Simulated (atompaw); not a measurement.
# Pseudopotential generation for Fr: PAW (atompaw), PBEsol

Task: generate the file, and judge it by its logarithmic derivatives, its ghosts and its cutoff.

Method: atompaw 4.2.0.5, PBEsol, scalar-relativistic.

## 1. The design

Typed settings, in words:

| Property | Result |
| --- | --- |
| element | francium (Fr, Z = 87) |
| type | PAW |
| frozen core | [Xe] 4f14 5d10 |
| valence charge | 9 |
| reference configuration | 6s2 6p6 6d0 7s0 7p0 (charge +1) |
| partial waves | 6s (bound): rc 2.20 bohr; 7s (bound, empty): rc 3.00 bohr; 6p (bound): rc 3.00 bohr; 7p (bound, empty): rc 3.00 bohr; 6d (bound, empty): rc 3.00 bohr; 6d channel at 1.75 Ry: rc 3.00 bohr |
| local potential | troulliermartins scheme with l = 3 at 0 Ry, radius 2.55 bohr |
| core correction | smooth core density matched at 1.70 bohr |
| augmentation charge | besselshape compensation charge, radius 2.55 bohr; PAW radius 3.00 bohr; waves and projectors: custom rrkj vanderbiltortho |

The outer shells as boxes (Hund's rule for the drawing; the calculation is spin-unpolarised):

```
[Xe] core
4f [↑↓][↑↓][↑↓][↑↓][↑↓][↑↓][↑↓]
5d [↑↓][↑↓][↑↓][↑↓][↑↓]
6s [↑↓]
6p [↑↓][↑↓][↑↓]
6d [  ][  ][  ][  ][  ]
7s [  ]
7p [  ][  ][  ]
```

## 2. Generation

Fr.input

```
Fr 87
GGA-PBESOL scalarrelativistic loggrid 2001 logderivrange -4 5 226
7 7 6 4 0 0
7 0 0
7 1 0
6 2 0
0 0 0
c
c
c
c
c
v
v
c
c
c
c
v
v
c
c
c
v
c
2
3.00 2.55 2.55 1.70
n
n
y
1.75
n
custom rrkj vanderbiltortho besselshape
3 0 troulliermartins
2.20
3.00
3.00
3.00
3.00
3.00
PWSCFOUT
UPFDX 0.0125d0 UPFXMIN -7.d0 UPFZMESH 87.d0
END
```

Started as:

```
atompaw < Fr.input > Fr.log
```

Output in the file Fr (summary file):

```text
 Completed calculations for Fr (AE)

 Exchange-correlation type: GGA, Perdew-Burke-Ernzerhof modified (PBEsol)

 Radial integration grid is logarithmic 
 r0 =   7.9439872E-05 h =   6.9112689E-03   n =      2001 rmax =   8.0000000E+01

 Scalar relativistic calculation

 AEatom converged in  31 iterations
   nz     =  87.00
   delta  =       3.201037559369E-15

 All Electron Orbital energies:         
  n  l      occupancy      energy
  1  0      2.0000000E+00 -7.4521766E+03
  2  0      2.0000000E+00 -1.3636165E+03
  3  0      2.0000000E+00 -3.3664433E+02
  4  0      2.0000000E+00 -8.1715097E+01
  5  0      2.0000000E+00 -1.6690951E+01
  6  0      2.0000000E+00 -2.4852950E+00
  7  0      0.0000000E+00 -4.2897073E-01
  2  1      6.0000000E+00 -1.1523327E+03
  3  1      6.0000000E+00 -2.7713036E+02
  4  1      6.0000000E+00 -6.2244099E+01
  5  1      6.0000000E+00 -1.0936839E+01
  6  1      6.0000000E+00 -1.2824032E+00
  7  1      0.0000000E+00 -2.3931250E-01
  3  2      1.0000000E+01 -2.2114862E+02
  4  2      1.0000000E+01 -4.1195032E+01
  5  2      1.0000000E+01 -4.6237400E+00
  6  2      0.0000000E+00 -2.9333598E-01
  4  3      1.4000000E+01 -1.8340109E+01

 Total energy
   Total                    :   -48504.55157587715075

 ---
 Completed calculations for Fr (SC)

 Exchange-correlation type: GGA, Perdew-Burke-Ernzerhof modified (PBEsol)

 Radial integration grid is logarithmic 
 r0 =   7.9439872E-05 h =   6.9112689E-03   n =      2001 rmax =   8.0000000E+01

 Scalar relativistic calculation

 SCatom converged in   4 iterations
   nz     =  87.00
   delta  =       9.326574685629E-16

 Valence Electron Orbital energies:         
  n  l      occupancy      energy
   6  0      2.0000000E+00 -2.4852950E+00
   7  0      0.0000000E+00 -4.2897074E-01
   6  1      6.0000000E+00 -1.2824032E+00
   7  1      0.0000000E+00 -2.3931250E-01
   6  2      0.0000000E+00 -2.9333599E-01

 Total energy
   Total                    :   -48504.55157586896530
   Valence                  :     -872.81281463315281

 PAW parameters: 
       lmax =            2
         rc =    3.0016088881595420     
        irc =         1526
   rc_shape =    2.5604542822879304     
    rc_vloc =    2.5604542822879304     
    rc_core =    1.7030218166561424     
   Vloc: Norm-conserving Troullier-Martins with l= 3;e=   0.0000E+00
   Projector type: RRKJ pseudization + Vanderbilt ortho.
   Bessel compensation charge shape zeroed at   2.5605E+00

 Number of basis functions     6
 No.   n  nodes  l      Energy         Cp coeff         Occ
  1    6    5    0   -0.2485295E+01 -0.7064734E+01  0.2000000E+01
  2    7    6    0   -0.4289707E+00 -0.1785988E+02  0.0000000E+00
  3    6    4    1   -0.1282403E+01 -0.1491504E+02  0.6000000E+01
  4    7    5    1   -0.2393125E+00 -0.6708876E+02  0.0000000E+00
  5    6    3    2   -0.2933360E+00  0.9079299E+02  0.0000000E+00
  6  999    4    2    0.1750000E+01  0.2549353E+00  0.0000000E+00

 Eigenvalues of overlap operator (in the basis of projectors):
    1        3.41744029E-02
    2        6.16539565E-02
    3        1.84771959E-01
    4        3.86115037E+01
    5        2.90118536E+02
    6        3.72951261E+02

 Orbital leakage outside PAW augmentation regions
   orb  is_core?  %out_of_sphere
   1 0    T           0.00
   2 0    T           0.00
   3 0    T          -0.00
   4 0    T          -0.00
   5 0    T           0.00
   6 0    F           3.13
   7 0    F          89.02
   2 1    T           0.00
   3 1    T          -0.00
   4 1    T           0.00
   5 1    T           0.00
   6 1    F          15.20
   7 1    F          95.16
   3 2    T           0.00
   4 2    T           0.00
   5 2    T           0.03
   6 2    F          72.82
   4 3    T           0.00

 Summary of PAW energies
   Total valence energy     :   -872.81200509260884
   Smooth energy            :    -12.57175022602485
   One center               :   -860.24025486658400
   Smooth kinetic           :     12.05603846444670
   Vloc energy              :    -18.13588666640750
   Smooth exch-corr         :    -19.26073411049978
   One-center xc            :   -823.97442483014538
```

Run time: 17 s. Hardware: 1 thread, shared host.

Partial waves on a coarse radial grid (AE all-electron, PS pseudo):

| r (bohr) | 6s AE | 6s PS | 7s AE | 7s PS |
| --- | --- | --- | --- | --- |
| 0.115 | -0.2321 | 0.1732 | -0.0817 | 0.1207 |
| 0.231 | 0.2584 | 0.3429 | 0.0914 | 0.2375 |
| 0.346 | 0.1842 | 0.5012 | 0.0629 | 0.3437 |
| 0.462 | -0.2524 | 0.6465 | -0.0916 | 0.4370 |
| 0.577 | -0.4777 | 0.7727 | -0.1669 | 0.5125 |
| 0.692 | -0.4180 | 0.8784 | -0.1383 | 0.5686 |
| 0.808 | -0.1817 | 0.9624 | -0.0473 | 0.6041 |
| 0.923 | 0.1091 | 1.0225 | 0.0594 | 0.6180 |
| 1.038 | 0.3811 | 1.0598 | 0.1537 | 0.6113 |
| 1.154 | 0.6008 | 1.0754 | 0.2224 | 0.5853 |
| 1.269 | 0.7546 | 1.0711 | 0.2609 | 0.5426 |
| 1.385 | 0.8497 | 1.0492 | 0.2718 | 0.4856 |
| 1.500 | 0.8942 | 1.0132 | 0.2593 | 0.4183 |
| 1.615 | 0.9002 | 0.9661 | 0.2285 | 0.3436 |
| 1.731 | 0.8778 | 0.9104 | 0.1840 | 0.2641 |
| 1.846 | 0.8361 | 0.8498 | 0.1307 | 0.1839 |
| 1.962 | 0.7817 | 0.7859 | 0.0713 | 0.1041 |
| 2.077 | 0.7208 | 0.7214 | 0.0099 | 0.0282 |
| 2.192 | 0.6570 | 0.6570 | -0.0519 | -0.0433 |
| 2.308 | 0.5927 | 0.5927 | -0.1129 | -0.1101 |
| 2.423 | 0.5310 | 0.5310 | -0.1707 | -0.1708 |
| 2.538 | 0.4726 | 0.4726 | -0.2249 | -0.2259 |
| 2.654 | 0.4178 | 0.4178 | -0.2753 | -0.2762 |
| 2.769 | 0.3679 | 0.3679 | -0.3209 | -0.3213 |
| 2.885 | 0.3222 | 0.3222 | -0.3620 | -0.3621 |
| 3.000 | 0.2815 | 0.2815 | -0.3980 | -0.3980 |

## 3. Scattering by logarithmic derivatives

Taken from the files of the generation run. The phase is arctan(r·u′/u) with u = r·R, unwrapped, with energies in Ry. A pole is an energy at which the radial function vanishes at the test radius. The pseudo phase is shifted by a multiple of π to meet the all-electron one at the reference energy. Levels narrower than the energy grid can be missing from the poles. The last column is the largest difference on the grid between −1 and +1 Ry.

| channel | radius (bohr) | reference (Ry) | poles AE | poles PS | window around the reference with phases within 0.05 rad (Ry) | largest difference near zero (rad) |
| --- | --- | --- | --- | --- | --- | --- |
| s | 3.00 | -0.43 | -2.28, 3.56 | -2.28, 3.81 | the whole range | 0.019 |
| p | 3.00 | -0.24 | -0.70 | -0.70, 0.38 | below 0.3 | 3.130 |
| d | 3.00 | -0.29 | 1.48 | 1.48, 4.97 | below 3.5 | 0.001 |

Phases (rad) along the scan:

| E (Ry) | p AE | p PS | d AE | d PS |
| --- | --- | --- | --- | --- |
| -4.00 | 1.366 | 1.366 | 1.392 | 1.388 |
| -3.52 | 1.342 | 1.342 | 1.376 | 1.374 |
| -3.04 | 1.307 | 1.306 | 1.356 | 1.355 |
| -2.56 | 1.244 | 1.243 | 1.331 | 1.329 |
| -2.08 | 1.091 | 1.091 | 1.294 | 1.293 |
| -1.60 | 0.217 | 0.216 | 1.235 | 1.234 |
| -1.12 | -1.347 | -1.347 | 1.125 | 1.124 |
| -0.64 | -1.587 | -1.587 | 0.840 | 0.839 |
| -0.16 | -1.688 | -1.688 | -0.226 | -0.226 |
| 0.32 | -1.770 | -1.783 | -1.172 | -1.172 |
| 0.80 | -1.871 | -5.000 | -1.428 | -1.428 |
| 1.28 | -2.057 | -5.159 | -1.539 | -1.539 |
| 1.76 | -2.579 | -5.541 | -1.609 | -1.609 |
| 2.24 | -3.768 | -6.550 | -1.667 | -1.668 |
| 2.72 | -4.305 | -7.288 | -1.730 | -1.733 |
| 3.20 | -4.488 | -7.541 | -1.819 | -1.834 |
| 3.68 | -4.576 | -7.654 | -1.987 | -2.098 |
| 4.16 | -4.631 | -7.718 | -2.504 | -3.688 |
| 4.64 | -4.669 | -7.760 | -3.817 | -4.546 |

## 4. Plane-wave convergence, by spherical Bessel functions

This step uses the generator's waves and projectors in a separate script. Basis: spherical Bessel functions vanishing at 20 bohr, q² up to the cutoff; potential fixed at the reference.

All-electron valence levels (Ry): 6s -2.4853, 7s -0.4290, 6p -1.2824, 7p -0.2393, 6d -0.2933. The lowest levels of each channel (Ry) by cutoff; the last column sums, over occupied levels, occupation times the distance from the level at 400 Ry. A positive value at high cutoff is not a bound level.

| cutoff (Ry) | s #1 | s #2 | s #3 | p #1 | p #2 | d #1 | f #1 | Σ f·Δε (mRy) |
| --- | --- | --- | --- | --- | --- | --- | --- | --- |
| 8 | -2.4849 | -0.4296 | -0.1351 | -1.2816 | -0.2377 | -0.2927 | -0.0529 | 5.7 |
| 10 | -2.4852 | -0.4314 | -0.2854 | -1.2823 | -0.2387 | -0.2932 | -0.0531 | 0.9 |
| 12 | -2.4852 | -2.1757 | -0.4289 | -1.2823 | -0.2392 | -0.2933 | -0.0533 | 0.8 |
| 15 | -3.1898 | -2.4852 | -0.4289 | -1.2824 | -0.2393 | -0.2933 | -0.0538 | 0.4 |
| 400 | -4.3396 | -2.4853 | -0.4290 | -1.2824 | -0.2393 | -0.2933 | -0.0558 | 0.0 |

The sum stays within 10 mRy from 8 Ry and within 1 mRy from 10 Ry. The sum leaves out empty levels, which can need more. Ghost test: ghost state, bound below the all-electron valence or empty levels of the same l: s at -59.0 eV.

## 5. Results

| quantity | value |
| --- | --- |
| cutoffs for 10 and 1 mRy, occupied levels | 8 Ry and 10 Ry |
| bound ghosts | s at -59.04 eV |
| largest phase difference near zero energy, channels read | 3.130 rad |
| lowest eigenvalue of the overlap (Bessel basis) | 0.058 (p) |
| share of valence orbitals outside the PAW sphere | 6s 3 %, 7s 89 %, 6p 15 %, 7p 95 %, 6d 73 % |
| UPF file | written |

**Reading.** It has a bound ghost (s), a state that the atom doesn't have, and that rules the file out. It counts as soft on the atom at that tolerance, with 8 Ry needed at the looser tolerance. Near zero energy the largest phase difference among the channels read is 3.13 rad, in the p channel. A step near π is an extra or missing state, not a misfit of shape. The pseudo curves have a pole with no partner nearby in the atom's: p at 0.38 Ry. At positive energy that is a spurious or a displaced resonance. These are tests on the free atom; a crystal test is still owed.
